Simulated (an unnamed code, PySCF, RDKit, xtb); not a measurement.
# Isomers of VN3H6S, a sample narrowed down, part 2 of 2

Which of a sample of isomers of VN3H6S is the most stable in the gas at 298.15 K, and what are its properties? The sample is small against all isomers, and the most stable one of this formula need not be in it. One structure proposed beforehand is put among the starts (marked given), to see whether the search confirms or beats it.

xtb, the unnamed code and PySCF; isolated molecules.

## (12) Free energies and the winner

Energies in kcal/mol from c383; G adds the thermal terms to the CCSD(T)/def2-SVP + MP2/def2-TZVPP - MP2/def2-SVP energy. The columns left of the relaxed level are at the tight-binding geometries.

| label | SMILES | spin | r2SCAN-D4/def2-SVP | PBE0-D4/def2-SVP | HF/def2-SVP | MP2/def2-SVP | CCSD(T)/def2-SVP + MP2/def2-TZVPP - MP2/def2-SVP | G | share at equilibrium | T1 |
| --- | --- | --- | --- | --- | --- | --- | --- | --- | --- | --- |
| c383 | [NH2][V]([NH2])([NH2])=[S] | singlet | 0.0 | 0.0 | 0.0 | 0.0 | 0.0 | 0.0 | 100.0 % | 0.035 |
| c958t | [NH2][V]1([NH2])[NH2][S]1 ‡ | triplet | 56.6 | 18.8 | -81.9 | 71.8 | 35.6 | 35.3 | < 0.1 % | 0.024 |
| c782 | [NH2][V]([NH2])([NH2])=[S] | triplet | 34.8 | 27.0 | -38.5 | 72.3 | 41.5 | 40.0 | < 0.1 % | 0.030 |

‡ marks the bonded skeleton alone, with all bonds drawn single: no Lewis structure was assigned that passes a check against the bond lengths.

Lowest found: c383, `[NH2][V]([NH2])([NH2])=[S]`, a singlet. Bond lengths: N1–V5 1.815 Å, N2–V5 1.815 Å, N3–V5 1.815 Å, S4–V5 2.009 Å, N1–H6 1.016 Å, N1–H7 1.017 Å, N2–H8 1.017 Å, N2–H9 1.016 Å, N3–H10 1.016 Å, N3–H11 1.017 Å. Some angles: N1–V5–N2 108.3°, N1–V5–N3 108.3°, N1–V5–S4 110.7°, N2–V5–N3 108.3°, N2–V5–S4 110.6°, N3–V5–S4 110.7°, V5–N1–H6 123.9°, V5–N1–H7 121.5°, V5–N2–H8 121.5°, V5–N2–H9 123.9°.

```xyz
11

N    -1.4190    0.5169   -0.5330
N     0.3641   -0.4795    1.5830
N     1.0538   -0.9082   -1.2437
S     1.3164    2.0081   -0.0916
V     0.3177    0.2650   -0.0712
H    -1.7553    1.3188   -1.0586
H    -2.1751    0.0671   -0.0237
H     0.5455   -1.4710    1.7145
H     0.5425    0.0435    2.4357
H     2.0080   -0.8436   -1.5869
H     0.4782   -1.4751   -1.8607
```

## (13) Density, orbitals and dipole (PBE0/def2-TZVPD)

Input file input.yaml:

```yaml
crystal:
  periodic: [false, false, false]
  atoms:
    - {symbol: "N", position_ang: [-1.419015, 0.516930, -0.532970]}
    - {symbol: N, position_ang: [0.364092, -0.479527, 1.583046]}
    - {symbol: N, position_ang: [1.053809, -0.908245, -1.243684]}
    - {symbol: S, position_ang: [1.316385, 2.008075, -0.091605]}
    - {symbol: V, position_ang: [0.317741, 0.265033, -0.071207]}
    - {symbol: H, position_ang: [-1.755334, 1.318821, -1.058583]}
    - {symbol: H, position_ang: [-2.175072, 0.067125, -0.023699]}
    - {symbol: H, position_ang: [0.545522, -1.471035, 1.714517]}
    - {symbol: H, position_ang: [0.542541, 0.043471, 2.435719]}
    - {symbol: H, position_ang: [2.007964, -0.843591, -1.586942]}
    - {symbol: H, position_ang: [0.478206, -1.475102, -1.860658]}
basis:
  gaussian:
    orbitals: def2-TZVPD
magnetization:
  spin_polarized: false
output: {forces: true, orbitals: {seedname: orbitals}}
hamiltonian:
  xc: pbe0
```

The run is started by

```
$ dft run input.yaml --threads 2 --pin off --max-ram 5220MiB --events-out events.jsonl --progress --plain --runs-dir runs
```

What it wrote, cut to the lines that bear on the results:

```text
Warning: RAYON_NUM_THREADS=2 ignored (pool sized by the plan → 2); use --threads N
Functional definition: PBE0
  name "PBE0"
[...]
1665 factors; their error is unknown
[...]
mean field -41081.24424769 eV, -1509.7078802350 hartree, gradient 2.8e-5 eV, S^2 0.000000; 0 other end points of the search recorded, 0 dependent functions left out
[...]
reference -41081.24430790 eV, -1509.7078824477 hartree; 33, 33 occupied and 226, 226 virtual orbitals, 1665 factors
[...]
Atom 6 at    -2.175072     0.067125    -0.023699 Å, force     0.179304     0.128453    -0.147805 eV/Å
Atom 7 at     0.545522    -1.471035     1.714517 Å, force    -0.048740     0.260336    -0.008297 eV/Å
Atom 8 at     0.542541     0.043471     2.435719 Å, force    -0.048123    -0.159498    -0.214232 eV/Å
Atom 9 at     2.007964    -0.843591    -1.586942 Å, force    -0.257446    -0.036335     0.076708 eV/Å
Atom 10 at     0.478206    -1.475102    -1.860658 Å, force     0.170702     0.137020     0.150042 eV/Å
Dipole moment:    -0.333026    -0.581417     0.006916 e Å
```

It took 21 s on 2 threads of Intel Xeon Platinum 8259CL at 2.50GHz (Skylake/Cascade Lake), shared host; peak memory 0.94 GiB.

## (14) Electronic excitations (TD-PBE0/def2-SVPD)

An in-house driver calls PySCF's response routines at TD-PBE0/def2-SVPD; it has no typed input.

What it wrote:

```text
coarse grid: 44072 points
cycle   1  E = -1509.1081531662  dE =  2.042e-01  |g| = 8.100e-01  |ddm| = 4.817e+00
cycle   2  E = -1508.3553181509  dE =  7.528e-01  |g| = 1.790e+00  |ddm| = 2.847e+00
cycle   3  E = -1508.7951320669  dE = -4.398e-01  |g| = 1.667e+00  |ddm| = 2.666e+00
cycle   4  E = -1509.1832133492  dE = -3.881e-01  |g| = 6.947e-01  |ddm| = 5.212e-01
cycle   5  E = -1509.2742899911  dE = -9.108e-02  |g| = 8.004e-02  |ddm| = 4.526e-01
cycle   6  E = -1509.2758737876  dE = -1.584e-03  |g| = 2.924e-02  |ddm| = 1.305e-01
cycle   7  E = -1509.2761080583  dE = -2.343e-04  |g| = 6.805e-03  |ddm| = 4.536e-02
cycle   8  E = -1509.2761155947  dE = -7.536e-06  |g| = 3.896e-03  |ddm| = 8.340e-03
cycle   9  E = -1509.2761190612  dE = -3.467e-06  |g| = 4.935e-04  |ddm| = 3.586e-03
final grid: 90248 points
cycle  10  E = -1509.2761379481  dE =  1.234e-06  |g| = 2.568e-03  |ddm| = 4.726e-03
cycle  11  E = -1509.2760967563  dE =  4.119e-05  |g| = 1.441e-02  |ddm| = 1.124e-02
cycle  12  E = -1509.2761392937  dE = -4.254e-05  |g| = 2.041e-04  |ddm| = 9.629e-03
cycle  13  E = -1509.2761393041  dE = -1.041e-08  |g| = 4.979e-05  |ddm| = 2.986e-04
cycle  14  E = -1509.2761393049  dE = -8.527e-10  |g| = 1.099e-05  |ddm| = 7.123e-05
converged SCF energy = -1509.2761393049

Static polarisability (au): isotropic 88.857, principal 81.823 81.827 102.921

Singlet excitations
state   eV       nm        f      main configurations
  1   3.1758    390.4   0.00149   H->L+1 0.30, H-1->L 0.30, H->L 0.18
  2   3.4107    363.5   0.00070   H-1->L 0.41, H->L+1 0.41
  3   3.4109    363.5   0.00070   H-1->L+1 0.41, H->L 0.41
  4   3.7822    327.8   0.01434   H-2->L 0.90
  5   3.7825    327.8   0.01435   H-2->L+1 0.90
  6   3.8935    318.4   0.02323   H-1->L+1 0.24, H->L 0.24, H->L+1 0.13
  7   4.1997    295.2   0.00244   H-3->L 0.62, H->L+2 0.16, H-3->L+1 0.16
  8   4.1998    295.2   0.00245   H-3->L+1 0.62, H-1->L+2 0.16, H-3->L 0.16

Triplet excitations (Tamm-Dancoff, eV): 2.5207 2.7919 2.7921
```

The roots found:

| excited state | energy (eV) | strength |
| --- | --- | --- |
| 1 | 3.176 | 0.0015 |
| 2 | 3.411 | 0.0007 |
| 3 | 3.411 | 0.0007 |
| 4 | 3.782 | 0.0143 |
| 5 | 3.783 | 0.0143 |
| 6 | 3.893 | 0.0232 |
| 7 | 4.200 | 0.0024 |
| 8 | 4.200 | 0.0024 |

## (15) NMR shieldings (GIAO PBE0/pcSseg-1)

An in-house driver calls PySCF's response routines at GIAO PBE0/pcSseg-1; it has no typed input.

What it wrote:

```text
coarse grid: 44072 points
cycle   1  E = -1509.3064698293  dE =  2.258e-01  |g| = 8.480e-01  |ddm| = 3.452e+00
cycle   2  E = -1508.6006114397  dE =  7.059e-01  |g| = 1.876e+00  |ddm| = 2.304e+00
cycle   3  E = -1509.0976547308  dE = -4.970e-01  |g| = 1.595e+00  |ddm| = 2.120e+00
cycle   4  E = -1509.4178416586  dE = -3.202e-01  |g| = 5.919e-01  |ddm| = 3.758e-01
cycle   5  E = -1509.4729248143  dE = -5.508e-02  |g| = 1.247e-01  |ddm| = 3.256e-01
cycle   6  E = -1509.4770274540  dE = -4.103e-03  |g| = 1.692e-02  |ddm| = 1.152e-01
cycle   7  E = -1509.4770894738  dE = -6.202e-05  |g| = 5.654e-03  |ddm| = 1.633e-02
cycle   8  E = -1509.4770937922  dE = -4.318e-06  |g| = 4.087e-03  |ddm| = 5.109e-03
cycle   9  E = -1509.4770968577  dE = -3.065e-06  |g| = 9.412e-04  |ddm| = 2.147e-03
final grid: 90248 points
cycle  10  E = -1509.4771535428  dE =  4.240e-06  |g| = 5.005e-03  |ddm| = 3.415e-03
cycle  11  E = -1509.4770150914  dE =  1.385e-04  |g| = 2.842e-02  |ddm| = 1.676e-02
cycle  12  E = -1509.4771580070  dE = -1.429e-04  |g| = 3.766e-04  |ddm| = 1.409e-02
cycle  13  E = -1509.4771580443  dE = -3.738e-08  |g| = 3.787e-05  |ddm| = 3.079e-04
cycle  14  E = -1509.4771580452  dE = -8.954e-10  |g| = 2.468e-05  |ddm| = 7.791e-05
converged SCF energy = -1509.4771580452

GIAO shielding tensors (ppm)
atom      isotropic    diamagn.    paramagn.     s11        s22        s33       span
  0 N       28.900     322.168    -293.268   -309.015    179.345    216.369    525.384
  1 N       28.881     321.873    -292.991   -309.064    179.321    216.386    525.450
  2 N       28.879     321.803    -292.924   -309.064    179.338    216.363    525.428
  3 S    -1188.881    1060.035   -2248.916  -2046.252  -2045.850    525.459   2571.710
  4 V    -2651.999    1707.101   -4359.100  -3204.450  -3204.346  -1547.201   1657.249
  5 H       22.456      30.779      -8.322     14.407     24.237     28.725     14.318
  6 H       23.569      31.402      -7.833     15.845     24.820     30.041     14.196
  7 H       23.567      31.090      -7.523     15.842     24.819     30.041     14.198
  8 H       22.457      30.661      -8.204     14.407     24.240     28.723     14.316
  9 H       22.456      30.383      -7.927     14.406     24.238     28.724     14.319
 10 H       23.569      31.109      -7.541     15.845     24.821     30.041     14.196
```

Isotropic shieldings (absolute, not shifts):

| atoms | shielding (ppm) |
| --- | --- |
| N1 | 28.9 |
| N2 | 28.9 |
| N3 | 28.9 |
| S4 | -1188.9 |
| V5 | -2652.0 |
| H6 | 22.46 |
| H7 | 23.57 |
| H8 | 23.57 |
| H9 | 22.46 |
| H10 | 22.46 |
| H11 | 23.57 |

## (16) The cation at the same geometry (PBE0/def2-TZVPD)

input.yaml, as its differences from that of step 13:

```diff
@@ -15,8 +15,5 @@
 basis:
-  gaussian:
-    orbitals: def2-TZVPD
-magnetization:
-  spin_polarized: false
-output: {forces: true, orbitals: {seedname: orbitals}}
-hamiltonian:
-  xc: pbe0
+  gaussian: {orbitals: def2-TZVPD}
+hamiltonian: {xc: pbe0}
+magnetization: {spin_polarized: true, initial_magnetization: 1}
+total_charge: 1
```

The run is started by

```
$ dft run input.yaml --threads 2 --pin off --max-ram 5220MiB --events-out events.jsonl --progress --plain --runs-dir runs
```

What it wrote:

```text
Warning: RAYON_NUM_THREADS=2 ignored (pool sized by the plan → 2); use --threads N
[... 2 set-up lines as earlier in the session ...]
  parameter a = 0.25
  parameter kappa = 0.804
  parameter beta = 0.06672455060314922
  exchange = (1 - a)*pbe_x(kappa = kappa, mu = beta*pi^2/3) + a*exact_x
  correlation = pbe_c(beta = beta)
1665 factors; their error is unknown
mean field evaluation 1: about -41029.1518 eV, gradient 1.0e2 eV
mean field evaluation 2: about -40218.7792 eV, gradient 3.5e2 eV
mean field evaluation 4: about -41053.0332 eV, gradient 6.3e1 eV
mean field evaluation 8: about -41072.0712 eV, gradient 2.8e0 eV
mean field evaluation 16: about -41072.2878 eV, gradient 3.7e-2 eV
mean field evaluation 32: about -41072.2893 eV, gradient 3.6e-5 eV
mean field evaluation 64: about -41072.2893 eV, gradient 1.2e-2 eV
mean field evaluation 96: about -41072.2314 eV, gradient 2.8e0 eV
mean field evaluation 128: about -41072.2461 eV, gradient 6.9e-1 eV
```

It took 5 min on 2 threads of Intel Xeon Platinum 8259CL at 2.50GHz (Skylake/Cascade Lake), shared host.

The run was cut off at its time limit.

## (17) The anion at the same geometry (PBE0/def2-TZVPD)

input.yaml, as its differences from that of step 16:

```diff
@@ -1 +1,3 @@
+basis:
+  gaussian: {orbitals: def2-TZVPD}
 crystal:
@@ -3,3 +5,3 @@
   atoms:
-    - {symbol: "N", position_ang: [-1.419015, 0.516930, -0.532970]}
+    - {symbol: N, position_ang: [-1.419015, 0.516930, -0.532970]}
     - {symbol: N, position_ang: [0.364092, -0.479527, 1.583046]}
@@ -14,6 +16,5 @@
     - {symbol: H, position_ang: [0.478206, -1.475102, -1.860658]}
-basis:
-  gaussian: {orbitals: def2-TZVPD}
-hamiltonian: {xc: pbe0}
+total_charge: -1
 magnetization: {spin_polarized: true, initial_magnetization: 1}
-total_charge: 1
+hamiltonian: {xc: {name: PBE0}}
+scf: {lower_state_search: "off"}
```

The run is started by

```
$ dft run input.yaml --threads 2 --pin off --max-ram 5220MiB --events-out events.jsonl --progress --plain --runs-dir runs
```

What it wrote, cut to the lines that bear on the results:

```text
Warning: RAYON_NUM_THREADS=2 ignored (pool sized by the plan → 2); use --threads N
[... 2 set-up lines as earlier in the session ...]
[...]
1665 factors; their error is unknown
[...]
mean field -41082.00885821 eV, -1509.7359791533 hartree, gradient 2.9e-6 eV, S^2 0.761546; 0 other end points of the search recorded, 0 dependent functions left out
reference -41082.00892722 eV, -1509.7359816897 hartree; 34, 33 occupied and 225, 226 virtual orbitals, 1665 factors
Total energy: -41082.00892722 eV, -1509.7359816897 hartree
Checks for a lower state left out: stability, starts, cluster_reference, orbital_swaps, neighbouring_geometries, increment
```

Wall time 35 s (2 threads of Intel Xeon Platinum 8259CL at 2.50GHz (Skylake/Cascade Lake), shared host); peak memory 1.1 GiB.

Parent less the species with the added electron: 0.76 eV.

## (18) The triplet at the same geometry (PBE0/def2-TZVPD)

input.yaml, as its differences from that of step 17:

```diff
@@ -1,3 +1 @@
-basis:
-  gaussian: {orbitals: def2-TZVPD}
 crystal:
@@ -6,3 +4,3 @@
     - {symbol: N, position_ang: [-1.419015, 0.516930, -0.532970]}
-    - {symbol: N, position_ang: [0.364092, -0.479527, 1.583046]}
+    - {symbol: "N", position_ang: [0.364092, -0.479527, 1.583046]}
     - {symbol: N, position_ang: [1.053809, -0.908245, -1.243684]}
@@ -16,5 +14,5 @@
     - {symbol: H, position_ang: [0.478206, -1.475102, -1.860658]}
-total_charge: -1
-magnetization: {spin_polarized: true, initial_magnetization: 1}
+basis:
+  gaussian: {orbitals: def2-TZVPD}
+magnetization: {spin_polarized: true, initial_magnetization: 2}
 hamiltonian: {xc: {name: PBE0}}
-scf: {lower_state_search: "off"}
```

The run is started by

```
$ dft run input.yaml --threads 2 --pin off --max-ram 5220MiB --events-out events.jsonl --progress --plain --runs-dir runs
```

What it wrote:

```text
Warning: RAYON_NUM_THREADS=2 ignored (pool sized by the plan → 2); use --threads N
[... 7 set-up lines as earlier in the session ...]
1665 factors; their error is unknown
mean field evaluation 1: about -41056.0187 eV, gradient 7.5e1 eV
mean field evaluation 2: about -40906.3271 eV, gradient 1.6e2 eV
mean field evaluation 4: about -41076.8809 eV, gradient 1.9e1 eV
mean field evaluation 8: about -41078.6834 eV, gradient 1.2e0 eV
mean field evaluation 16: about -41078.7362 eV, gradient 8.1e-2 eV
mean field evaluation 32: about -41078.8939 eV, gradient 2.4e-2 eV
mean field evaluation 64: about -41078.8890 eV, gradient 8.2e-2 eV
```

It took 5 min on 2 threads of Intel Xeon Platinum 8259CL at 2.50GHz (Skylake/Cascade Lake), shared host.

Time ran out before the run finished.

## (19) Results

This closing draws on all 2 parts.

```
                                           quantity                                                                  value
                             lowest structure found                                    [NH2][V]([NH2])([NH2])=[S], singlet
                                      next finalist        [NH2][V]1([NH2])[NH2][S]1 ‡, triplet, 35.3 kcal/mol higher in G
          share at equilibrium, among the finalists                                                                100.0 %
                                             funnel  8 starts, 4 minima at GFN2-xTB, 6 screening runs, 3 relaxed, 3 ranked
                    dipole moment (PBE0/def2-TZVPD)                                                                 3.22 D
                      HOMO energy (PBE0/def2-TZVPD)                                                               -7.16 eV
                      LUMO energy (PBE0/def2-TZVPD)                                                               -1.97 eV
                    HOMO–LUMO gap (PBE0/def2-TZVPD)                                                                5.18 eV
              lowest excitation (TD-PBE0/def2-SVPD)                                                    3.18 eV (f = 0.001)
lowest triplet excitation, same level, Tamm-Dancoff                                                                2.52 eV
                         vertical electron affinity                                                                0.76 eV
```

**Reading.** The search ends on `[NH2][V]([NH2])([NH2])=[S]`. The margin of 35.3 kcal/mol over the next finalist is beyond the usual error of the last level; it says nothing of structures that weren't ranked. r2SCAN-D4/def2-SVP, PBE0-D4/def2-SVP and MP2/def2-SVP already put its bonding pattern lowest among the structures in one piece; HF/def2-SVP favours the triplet [NH2][V]1([NH2])[NH2][S]1 ‡. A large T1 diagnostic among the finalists warns that one reference determinant may not suffice. It concerns: the winner. The structure proposed beforehand is the winner. The search is not exhaustive (a finite list of starts, one conformer a finalist), so a lower isomer can't be ruled out. Only 1 drawn pattern was tried, so whole families of isomers are missing, and the result ranks this sample alone.

‡ marks the bonded skeleton alone, with all bonds drawn single: no Lewis structure was assigned that passes a check against the bond lengths.
